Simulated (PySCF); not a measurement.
**C₄H₄N₂O: a tour of settings**

Aim: see how C₄H₄N₂O (`C=Cc1ncno1`) answers to the choice of functional, basis, grid and SCF options, and what happens with inputs that are wrong on purpose.

Computed with PySCF 2.14.0, with density-fitted response routines of our own, on a single molecule in the gas phase. Atoms are numbered from 0 throughout.

1 further run of the same task is left out (for a known fault of the program).

### 1 Starting geometry

11 atoms, charge 0, multiplicity 1; geometry from: GFN2-xTB.

Bonds of the start (Å): C0–C1 1.33, C1–C2 1.44, C2–N3 1.31, N3–C4 1.35, C4–N5 1.30, N5–O6 1.36, O6–C2 1.34, C0–H7 1.08, C0–H8 1.08, C1–H9 1.08, C4–H10 1.07.

### 2 Nuclear shieldings: PBE0/pcSseg-1

The job: settings as JSON, then the geometry in Å.

```
{"job": {"kind": "nmr", "xc": "PBE0", "basis": "pcSseg-1"}, "charge": 0, "multiplicity": 1}
C     -2.042178     0.540117     0.311461
C     -1.218474    -0.361342    -0.210208
C      0.210483    -0.279734    -0.044303
N      0.900722     0.626701     0.599118
C      2.175189     0.210711     0.428428
N      2.280890    -0.880291    -0.272024
O      1.005987    -1.214180    -0.589010
H     -3.107883     0.471506     0.181853
H     -1.657168     1.368736     0.880639
H     -1.563803    -1.206539    -0.787409
H      3.021658     0.726984     0.830283
```

Method: GIAO PBE0/pcSseg-1 NMR shielding, non-relativistic, gas phase.

Started as:

```sh
OMP_NUM_THREADS=1 python probes_run.py task.json out
```

One launch serves the whole session: the jobs run in the order shown.

Output:

```text
coarse grid: 10040 points
cycle   1  E = -338.9724463075  dE =  1.413e+00  |g| = 4.899e-01  |ddm| = 3.227e+00
cycle   2  E = -338.9431411524  dE =  2.931e-02  |g| = 6.345e-01  |ddm| = 7.336e-01
cycle   3  E = -339.0197383376  dE = -7.660e-02  |g| = 9.317e-02  |ddm| = 4.131e-01
cycle   4  E = -339.0212735319  dE = -1.535e-03  |g| = 3.928e-02  |ddm| = 8.813e-02
cycle   5  E = -339.0216261035  dE = -3.526e-04  |g| = 1.185e-02  |ddm| = 3.589e-02
cycle   6  E = -339.0216501898  dE = -2.409e-05  |g| = 5.141e-03  |ddm| = 1.044e-02
cycle   7  E = -339.0216555185  dE = -5.329e-06  |g| = 6.335e-04  |ddm| = 3.500e-03
final grid: 99512 points
cycle   8  E = -339.0707773087  dE = -1.672e-05  |g| = 1.170e-02  |ddm| = 2.412e-02
cycle   9  E = -339.0707221562  dE =  5.515e-05  |g| = 2.107e-02  |ddm| = 1.792e-02
cycle  10  E = -339.0708016682  dE = -7.951e-05  |g| = 2.268e-03  |ddm| = 1.235e-02
cycle  11  E = -339.0708028209  dE = -1.153e-06  |g| = 5.459e-04  |ddm| = 1.911e-03
cycle  12  E = -339.0708028792  dE = -5.828e-08  |g| = 1.610e-04  |ddm| = 4.320e-04
cycle  13  E = -339.0708028842  dE = -4.958e-09  |g| = 6.261e-05  |ddm| = 1.572e-04
cycle  14  E = -339.0708028851  dE = -9.028e-10  |g| = 1.944e-05  |ddm| = 6.088e-05
converged SCF energy = -339.0708028851

GIAO shielding tensors (ppm)
atom      isotropic    diamagn.    paramagn.     s11        s22        s33       span
  0 C       49.734     254.063    -204.330    -67.365     45.292    171.274    238.638
  1 C       59.357     253.338    -193.981    -52.441     70.217    160.294    212.736
  2 C        2.995     256.971    -253.976    -62.171     -8.733     79.888    142.059
  3 N       -4.876     329.338    -334.214   -178.590    -60.463    224.424    403.014
  4 C       23.896     252.948    -229.052    -77.134     42.926    105.896    183.030
  5 N     -133.591     319.965    -453.556   -349.990   -114.542     63.758    413.748
  6 O      -78.437     400.516    -478.952   -213.918   -139.300    117.908    331.826
  7 H       25.411      28.170      -2.759     22.957     24.840     28.436      5.479
  8 H       24.328      30.912      -6.585     21.947     22.630     28.406      6.458
  9 H       24.734      30.143      -5.409     22.246     23.807     28.148      5.902
 10 H       23.257      29.301      -6.044     21.420     23.151     25.201      3.780
```

It took 14 s on 1 thread of Arm Neoverse V2, shared host; peak memory 0.65 GiB.

The references, computed at this level on geometries of the same kind, shield at (ppm): ¹H TMS 31.72, ¹³C TMS 186.9, ¹⁵N NH3 267.7, ¹⁷O H2O 336.1. Their shielding less the atom's gives the shift. The references are single molecules in the gas phase, so shifts against H2O, NH3, PH3, H3PO4 or CFCl3 are not on the usual liquid scales and can be off by tens of ppm.

```
atoms                                              environment  σ (ppm)  δ (ppm)  δ scaled to CDCl3
   C2      substituted aromatic carbon next to the ring oxygen      3.0    183.9              177.6
   C4                 aromatic CH between two ring heteroatoms     23.9    163.0              157.2
   C0                                     terminal =CH2 carbon     49.7    137.2              132.0
   C1                                                alkene CH     59.4    127.6              122.6
  H10  hydrogen on an aromatic CH between two ring heteroatoms    23.26     8.46               8.08
   H8                       hydrogen on a terminal =CH2 carbon    24.33     7.39               7.07
   H9                                 hydrogen on an alkene CH    24.73     6.98               6.69
   H7                       hydrogen on a terminal =CH2 carbon    25.41     6.31               6.05
   N5                       pyridine-type nitrogen of an azole   -133.6    401.3                  –
   N3                       pyridine-type nitrogen of an azole     -4.9    272.6                  –
   O6                                     aromatic ring oxygen    -78.4    414.5                  –
```

The scaled column applies a straight-line fit of computed shieldings to shifts measured in CDCl3 (root-mean-square error 0.16 ppm for H, 1.9 ppm for C).

The run also stored atomic charges by several schemes (e):

```
atoms  Mulliken    IAO  Hirshfeld  ESP fit
   C0     -0.06  -0.26      -0.06    -0.14
   C1     -0.20  -0.17      -0.05    -0.55
   C2      0.41   0.31       0.14     0.92
   N3     -0.45  -0.35      -0.20    -0.70
   C4      0.20   0.06       0.05     0.46
   N5     -0.13  -0.14      -0.12    -0.43
   O6     -0.29  -0.15      -0.02    -0.17
```

Mayer bond orders: C0–C1 1.92, C1–C2 1.09, C2–N3 1.58, N3–C4 1.32, C4–N5 1.66, N5–O6 1.00, O6–C2 1.08.

Ring of atoms C2, N3, C4, N5, O6: NICS(0) -11.0, NICS(1) -10.8, NICS(1)zz -27.7 ppm (means of both faces).

Orbitals, density, ELF and potential are computed afterwards from the orbital file.

Frontier orbitals at PBE0/pcSseg-1, with the share of their density that lies nearest to each atom:

```
orbital  energy (eV)                    lies on
   HOMO        -7.73  N5 24 %; C0 22 %; C1 15 %
   LUMO        -1.87  C0 24 %; C2 17 %; C1 13 %
```

ELF in a plane through or near 11 of the atoms.

Ten even steps from '0' (0.00) to '9' (1.00):
```
0000000000000000000000000000
0000000000000000000000000000
0000000000000000000000000000
0000000000001000011000000000
0000013200146500499600000000
0000399920389820799920000000
0000899971489940899821100000
0001999985745830699767860000
0000599932822720254299993000
0000013422668644583499994000
0000001587123958267589992000
0000147644456277514125630000
0000389945837435898200000000
0000389984637304999600000000
0000168841798402999800000000
0000014300477301899500000000
0000000000133000242000000000
0000000000000000000000000000
0000000000000000000000000000
0000000000000000000000000000
```
The map spans 11.5 Å across and 8.3 Å up, centred on the molecule. Atoms in the plane (x, y in Å): C0 (2.1, 0.5), C1 (1.2, -0.5), C2 (-0.2, -0.3), N3 (-0.9, 0.8), C4 (-2.2, 0.4), N5 (-2.3, -0.9), O6 (-1.1, -1.4), H7 (3.1, 0.3), H8 (1.7, 1.5), H9 (1.5, -1.6), H10 (-3.0, 1.1).

On the surface of density 0.002 e/bohr³ the electrostatic potential runs from -1.52 V near N5 to 1.31 V near H10.

### 3 Excited states and response: PBE0/def2-SVPD

Settings changed since step 2:

```diff
@@ -1,2 +1,2 @@
-{"job": {"kind": "nmr", "xc": "PBE0", "basis": "pcSseg-1"}, "charge": 0, "multiplicity": 1}
+{"job": {"kind": "uv", "xc": "PBE0", "basis": "def2-SVPD", "nstates": 6, "ntriplets": 2}, "charge": 0, "multiplicity": 1}
 C     -2.042178     0.540117     0.311461
```

Method: TDDFT PBE0/def2-SVPD, vertical, gas phase, core orbitals frozen in the response.

Output:

```text
coarse grid: 10040 points
cycle   1  E = -338.7807122113  dE =  1.355e+00  |g| = 4.660e-01  |ddm| = 5.643e+00
cycle   2  E = -338.7520483089  dE =  2.866e-02  |g| = 6.101e-01  |ddm| = 2.075e+00
cycle   3  E = -338.8261208774  dE = -7.407e-02  |g| = 8.906e-02  |ddm| = 1.260e+00
cycle   4  E = -338.8275676087  dE = -1.447e-03  |g| = 3.904e-02  |ddm| = 1.710e-01
cycle   5  E = -338.8279196282  dE = -3.520e-04  |g| = 1.230e-02  |ddm| = 6.893e-02
cycle   6  E = -338.8279465288  dE = -2.690e-05  |g| = 5.033e-03  |ddm| = 1.841e-02
cycle   7  E = -338.8279517456  dE = -5.217e-06  |g| = 7.687e-04  |ddm| = 6.171e-03
final grid: 99512 points
cycle   8  E = -338.8760407224  dE = -1.490e-05  |g| = 1.108e-02  |ddm| = 1.258e-01
cycle   9  E = -338.8759852983  dE =  5.542e-05  |g| = 2.033e-02  |ddm| = 3.616e-02
cycle  10  E = -338.8760641635  dE = -7.887e-05  |g| = 2.169e-03  |ddm| = 2.488e-02
cycle  11  E = -338.8760652770  dE = -1.113e-06  |g| = 5.001e-04  |ddm| = 3.797e-03
cycle  12  E = -338.8760653283  dE = -5.127e-08  |g| = 1.408e-04  |ddm| = 8.910e-04
cycle  13  E = -338.8760653321  dE = -3.798e-09  |g| = 5.745e-05  |ddm| = 2.978e-04
cycle  14  E = -338.8760653328  dE = -7.838e-10  |g| = 1.879e-05  |ddm| = 1.007e-04
converged SCF energy = -338.8760653328

Static polarisability (au): isotropic 63.838, principal 38.095 58.793 94.626

Singlet excitations
state   eV       nm        f      main configurations
  1   5.2680    235.4   0.00378   H-1->L 0.97
  2   5.4225    228.6   0.44281   H->L 0.97
  3   6.3634    194.8   0.00070   H-3->L 0.96
  4   6.6098    187.6   0.00987   H-2->L 0.57, H->L+1 0.40
  5   7.1076    174.4   0.00004   H-1->L+1 0.95
  6   7.3185    169.4   0.05062   H-4->L 0.82

Triplet excitations (Tamm-Dancoff, eV): 3.2744 4.8478
```

It took 22 s on 1 thread of Arm Neoverse V2, shared host; peak memory 0.73 GiB.

The orbitals next to the gap, with their largest atomic shares:

```
orbital     eV                      atoms
 HOMO−3  -9.77  N5 34 %, N3 25 %, O6 20 %
 HOMO−2  -9.71  C4 22 %, N5 15 %, O6 14 %
 HOMO−1  -8.73   N3 44 %, N5 33 %, C4 8 %
   HOMO  -7.75  N5 22 %, C0 22 %, C1 16 %
   LUMO  -1.92  C0 27 %, C1 17 %, C2 15 %
 LUMO+1   0.19  C4 30 %, N5 24 %, N3 11 %
 LUMO+2   0.91  C0 24 %, C1 19 %, C4 11 %
```

With each of the 6 states as a Gaussian band of 0.4 eV half-width at 1/e, the curve within the window shown has maxima at 229 nm (ε 18,000), 170 nm (ε 2,100) L/(mol cm). Beyond the last state computed it falls off for lack of states. The curve at chosen wavelengths:

```tsv
nm	ε (L/mol/cm)
163	1169
167	1887
171	2038
175	1595
179	1034
183	686
187	532
192	420
196	381
200	553
204	1242
208	2836
212	5590
216	9331
220	13323
224	16509
228	18004
232	17499
236	15334
241	11417
245	8218
249	5497
253	3442
257	2032
261	1137
265	607
```

Leading natural transition orbitals of singlet state 2: the hole lies on N5 30 %; C0 18 %; N3 14 %; the particle on C0, C2 about 20 % each; C1 12 %; N3 12 %.

Leading natural transition orbitals of singlet state 1: the hole lies on N3 55 %; N5 30 %; the particle on C0, C2 about 21 % each; N3, N5 about 11 % each; O6 12 %.

Further results of this job:

```
           property  computed
  dipole moment (D)      2.23
polarisability (Å³)      9.46
 HOMO–LUMO gap (eV)      5.82
      −ε(HOMO) (eV)      7.75
```

### 4 NMR shieldings: PBE0/pcSseg-1

Settings changed since step 3:

```diff
@@ -1,2 +1,2 @@
-{"job": {"kind": "uv", "xc": "PBE0", "basis": "def2-SVPD", "nstates": 6, "ntriplets": 2}, "charge": 0, "multiplicity": 1}
+{"job": {"kind": "nmr", "xc": "PBE0", "basis": "pcSseg-1", "pop": true, "scf": {"level_shift": 2.0, "max_cycle": 50}}, "charge": 0, "multiplicity": 1}
 C     -2.042178     0.540117     0.311461
```

Level: GIAO PBE0/pcSseg-1 NMR shielding, non-relativistic, gas phase.

Output:

```text
final grid: 99512 points
cycle   1  E = -338.6056449218  dE =  1.829e+00  |g| = 1.331e+00  |ddm| = 3.075e+00
cycle   2  E = -338.9580575983  dE = -3.524e-01  |g| = 4.998e-01  |ddm| = 5.535e-01
cycle   3  E = -339.0141765412  dE = -5.612e-02  |g| = 3.164e-01  |ddm| = 2.452e-01
cycle   4  E = -339.0385811773  dE = -2.440e-02  |g| = 2.199e-01  |ddm| = 1.806e-01
cycle   5  E = -339.0510160383  dE = -1.243e-02  |g| = 1.609e-01  |ddm| = 1.394e-01
cycle   6  E = -339.0579242821  dE = -6.908e-03  |g| = 1.217e-01  |ddm| = 1.088e-01
cycle   7  E = -339.0620459664  dE = -4.122e-03  |g| = 9.491e-02  |ddm| = 8.461e-02
cycle   8  E = -339.0645003606  dE = -2.454e-03  |g| = 8.074e-02  |ddm| = 6.826e-02
cycle   9  E = -339.0662074853  dE = -1.707e-03  |g| = 6.856e-02  |ddm| = 5.266e-02
cycle  10  E = -339.0673593763  dE = -1.152e-03  |g| = 6.032e-02  |ddm| = 4.218e-02
[... 30 cycles left out ...]
cycle  41  E = -339.0707997423  dE = -7.593e-07  |g| = 2.315e-03  |ddm| = 4.783e-04
cycle  42  E = -339.0708003418  dE = -5.996e-07  |g| = 2.078e-03  |ddm| = 4.288e-04
cycle  43  E = -339.0708008243  dE = -4.824e-07  |g| = 1.869e-03  |ddm| = 3.845e-04
cycle  44  E = -339.0708012114  dE = -3.872e-07  |g| = 1.686e-03  |ddm| = 3.461e-04
cycle  45  E = -339.0708015241  dE = -3.126e-07  |g| = 1.524e-03  |ddm| = 3.117e-04
cycle  46  E = -339.0708017768  dE = -2.527e-07  |g| = 1.379e-03  |ddm| = 2.818e-04
cycle  47  E = -339.0708019829  dE = -2.062e-07  |g| = 1.247e-03  |ddm| = 2.530e-04
cycle  48  E = -339.0708021506  dE = -1.676e-07  |g| = 1.129e-03  |ddm| = 2.283e-04
cycle  49  E = -339.0708022868  dE = -1.363e-07  |g| = 1.021e-03  |ddm| = 2.056e-04
cycle  50  E = -339.0708023988  dE = -1.120e-07  |g| = 9.222e-04  |ddm| = 1.849e-04
SCF not converged, last energy = -339.0708023988
```

Wall time 21 s (1 thread of Arm Neoverse V2, shared host); peak memory 0.6 GiB.

Why it failed: The energy still falls at cycle 50 (gradient 9.2e-04): so large a level shift slows each step until the cap is reached. Cure: lower it to 0.1 to 0.3, or drop it. Numbers printed on the way are no properties of the molecule.

### 5 Excited states and response: LC-wPBE/def2-SVPD

Settings changed since step 4:

```diff
@@ -1,2 +1,2 @@
-{"job": {"kind": "nmr", "xc": "PBE0", "basis": "pcSseg-1", "pop": true, "scf": {"level_shift": 2.0, "max_cycle": 50}}, "charge": 0, "multiplicity": 1}
+{"job": {"kind": "uv", "xc": "LC-wPBE", "basis": "def2-SVPD", "nstates": 3, "ntriplets": 5, "tda": false, "scf": {"damp": 0.2}}, "charge": 0, "multiplicity": 1}
 C     -2.042178     0.540117     0.311461
```

Method: TDDFT LC-wPBE/def2-SVPD, vertical, gas phase, core orbitals frozen in the response.

Output:

```text
damping 0.20 in the first 6 cycles
final grid: 99512 points
cycle   1  E = -338.9457211425  dE =  1.700e+00  |g| = 5.961e-01  |ddm| = 5.555e+00
cycle   2  E = -339.0072652542  dE = -6.154e-02  |g| = 3.571e-01  |ddm| = 1.508e+00
cycle   3  E = -339.0221612666  dE = -1.490e-02  |g| = 2.261e-01  |ddm| = 8.978e-01
cycle   4  E = -339.0277498033  dE = -5.589e-03  |g| = 1.597e-01  |ddm| = 4.921e-01
cycle   5  E = -339.0301812211  dE = -2.431e-03  |g| = 1.109e-01  |ddm| = 3.290e-01
cycle   6  E = -339.0293452368  dE =  8.360e-04  |g| = 1.309e-01  |ddm| = 2.523e-01
cycle   7  E = -339.0280684813  dE =  1.277e-03  |g| = 1.548e-01  |ddm| = 2.814e-01
cycle   8  E = -339.0325249173  dE = -4.456e-03  |g| = 9.349e-03  |ddm| = 1.448e-01
cycle   9  E = -339.0325421229  dE = -1.721e-05  |g| = 7.827e-04  |ddm| = 1.746e-02
cycle  10  E = -339.0325424812  dE = -3.584e-07  |g| = 3.870e-04  |ddm| = 2.602e-03
cycle  11  E = -339.0325425433  dE = -6.208e-08  |g| = 1.634e-04  |ddm| = 9.286e-04
cycle  12  E = -339.0325425611  dE = -1.773e-08  |g| = 5.019e-05  |ddm| = 5.776e-04
cycle  13  E = -339.0325425620  dE = -9.511e-10  |g| = 2.168e-05  |ddm| = 1.154e-04
converged SCF energy = -339.0325425620

Static polarisability (au): isotropic 61.543, principal 37.645 58.078 88.905

Singlet excitations
state   eV       nm        f      main configurations
  1   5.7988    213.8   0.46490   H->L 0.96
  2   5.9187    209.5   0.00532   H-1->L 0.84
  3   6.9843    177.5   0.00184   H-3->L 0.67, H-1->L+2 0.18, H-3->L+2 0.10

Triplet excitations (Tamm-Dancoff, eV): 3.3601 4.8173 5.4037 5.9378 6.0339
```

It took 28 s on 1 thread of Arm Neoverse V2, shared host; peak memory 0.7 GiB.

In short: HOMO -10.36 eV, LUMO 0.30 eV; lowest singlet 5.80 eV.

(Part 1 of 2 ends here.)
